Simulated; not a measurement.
Debugging harmonic frequencies at the relaxed geometry of CH3O2Sb, SMILES [OH][Sb]1[CH2][O]1 (the Python package of the program (0.2.0)).

Contents of `ch3o2sb.xyz`:
```text
7

O    -1.71560    0.61670   -0.59710
Sb   -0.40370   -0.71370   -1.20640
C     0.84510   -0.26870    0.42180
O     0.05390   -1.24660    0.76040
H    -1.33530    1.52810   -0.81460
H     0.67730    0.68120    0.99580
H     1.93960   -0.66500    0.39430
```

Notebook, run cell by cell (the value of a cell's last expression is shown):

In [1]:
```python
import itertools

import dft as az
from ase.data import atomic_numbers, covalent_radii
import numpy as np
```

In [2]:
```python
mol = az.Crystal.molecule_from_extxyz('ch3o2sb.xyz')
```

In [3]:
```python
calculation = (
    mol.calculation()
    .basis(gaussian='def2-SVPX')
    .functional('r2SCAN', dispersion='d3bj')
)
symbols = [site.symbol for site in mol.cartesian_sites]
start = np.array([site.position_ang for site in mol.cartesian_sites], dtype=float)
data = calculation.relax(force_tolerance=0.003, max_steps=30).run(threads=1, pin='off').report
end = np.array(data['positions_ang'])
```
```text
Traceback (most recent call last):
  File "<cell 3>", line 8, in <module>
    data = calculation.relax(force_tolerance=0.003, max_steps=30).run(threads=1, pin='off').report
           ~~~~~~~~~~~~~~~~~~~~~~~~~~~~~~~~~~~~~~~~~~~~~~~~~~~~~~~~~~^^^^^^^^^^^^^^^^^^^^^^
  ...
dft.GaussianBasisError: pseudopotentials/gaussian/def2-svpx.bse can't be read: No such file or directory (os error 2)
```

Why does it end like this?

The fault: the library has no basis set of that name. The cap on steps that the faulty run carried goes too. The correction:

```diff
--- before
+++ after
@@
     mol.calculation()
-    .basis(gaussian='def2-SVPX')
+    .basis(gaussian='def2-SVP')
     .functional('r2SCAN', dispersion='d3bj')
@@
 start = np.array([site.position_ang for site in mol.cartesian_sites], dtype=float)
-data = calculation.relax(force_tolerance=0.003, max_steps=30).run(threads=1, pin='off').report
+data = calculation.relax(force_tolerance=0.003).run(threads=1, pin='off').report
 end = np.array(data['positions_ang'])
@@
 vibrating = minimum.calculation()
-vibrating = vibrating.basis(gaussian='def2-SVPX')
+vibrating = vibrating.basis(gaussian='def2-SVP')
 vibrating = vibrating.functional('r2SCAN', dispersion='d3bj')
```

The cells in order, each with its output:

(earlier cells as before)

```python
calculation = (
    mol.calculation()
    .basis(gaussian='def2-SVP')
    .functional('r2SCAN', dispersion='d3bj')
)
symbols = [site.symbol for site in mol.cartesian_sites]
start = np.array([site.position_ang for site in mol.cartesian_sites], dtype=float)
data = calculation.relax(force_tolerance=0.003).run(threads=1, pin='off').report
end = np.array(data['positions_ang'])
```

    DeckWarning: the engine holds no damping parameters fitted to this dispersion correction and functional, so the run takes those fitted to r2scan beside the three-body term, which d3bj leaves out (hamiltonian.dispersion, under Limitations)

```python
# pairs closer than 1.2 times the sum of covalent radii, before or after
radius = [covalent_radii[atomic_numbers[s]] for s in symbols]
span = lambda where, i, j: np.linalg.norm(where[i] - where[j])
bonded = [(i, j) for i, j in itertools.combinations(range(len(symbols)), 2) if min(span(start, i, j), span(end, i, j)) < 1.2 * (radius[i] + radius[j])]
print('pair        before    after (A)')
for i, j in bonded:
    print(f'{symbols[i]}{i}-{symbols[j]}{j}'.ljust(10), f'{span(start, i, j):8.4f} {span(end, i, j):8.4f}')
```

    pair        before    after (A)
    O0-Sb1       1.9653   1.9937
    O0-H4        1.0112   0.9684
    Sb1-C2       2.0997   2.1684
    Sb1-O3       2.0885   2.0803
    C2-O3        1.3027   1.3812
    C2-H5        1.1225   1.1070
    C2-H6        1.1644   1.1049

```python
# frequencies need a stationary point, so they are taken at the relaxed geometry
minimum = az.Crystal.molecule()
for symbol, place in zip(symbols, end):
    minimum = minimum.atom(symbol, place.tolist())
vibrating = minimum.calculation()
vibrating = vibrating.basis(gaussian='def2-SVP')
vibrating = vibrating.functional('r2SCAN', dispersion='d3bj')
vibrating = vibrating.phonons(temperatures=(298.15, 498.15, 100))
vib = vibrating.run(threads=1, pin='off').report['vibrations']
sums = vib['harmonic_sums']
modes = [m['omega_inv_cm'] for m in sums['modes_at_gamma'] if m['rigid_motion'] == 'no']
print('frequencies (1/cm):', ' '.join(f'{w:.0f}' for w in modes))
print('imaginary modes:', sum(w < 0 for w in modes), ' zero-point energy:', round(sums['zero_point_energy_ev'], 4), 'eV')
print('T (K)   F_vib (eV)   S_vib (meV/K)   C_vib (meV/K)')
for row in zip(sums['temperatures_k'], sums['vibrational_free_energy_ev'], vib['entropy_ev_per_k'], vib['heat_capacity_ev_per_k']):
    print(f'{row[0]:6.1f} {row[1]:11.4f} {1000 * row[2]:13.4f} {1000 * row[3]:15.4f}')
```

    frequencies (1/cm): 180 188 239 447 535 605 694 858 1010 1119 1158 1481 2996 3090 3823
    imaginary modes: 0  zero-point energy: 1.1421 eV
    T (K)   F_vib (eV)   S_vib (meV/K)   C_vib (meV/K)
     298.1      1.0967        0.3858          0.4948
     398.1      1.0499        0.5477          0.6253
     498.1      0.9875        0.6990          0.7238

```python
# all hydrogen replaced by deuterium
heavier = vibrating.phonons(masses={'H': 2.014102}).run(threads=1, pin='off').report['vibrations']['harmonic_sums']
print('deuterated (1/cm):', ' '.join(f'{m["omega_inv_cm"]:.0f}' for m in heavier['modes_at_gamma'] if m['rigid_motion'] == 'no'))
print('zero-point energy falls by', round(sums['zero_point_energy_ev'] - heavier['zero_point_energy_ev'], 4), 'eV')
```

    deuterated (1/cm): 138 174 215 434 496 505 599 633 822 892 1005 1159 2166 2304 2783
    zero-point energy falls by 0.2539 eV

Warnings are shown shortened and without file and line. The frequencies are harmonic and unscaled, in a modest basis. def2 sets replace the cores of elements past krypton by effective core potentials. A dispersion term here runs with damping parameters fitted for another variant or functional. Run time: 4.5 min on 1 thread of Arm Neoverse V1, with other jobs on the host, peak memory 0.22 GiB.
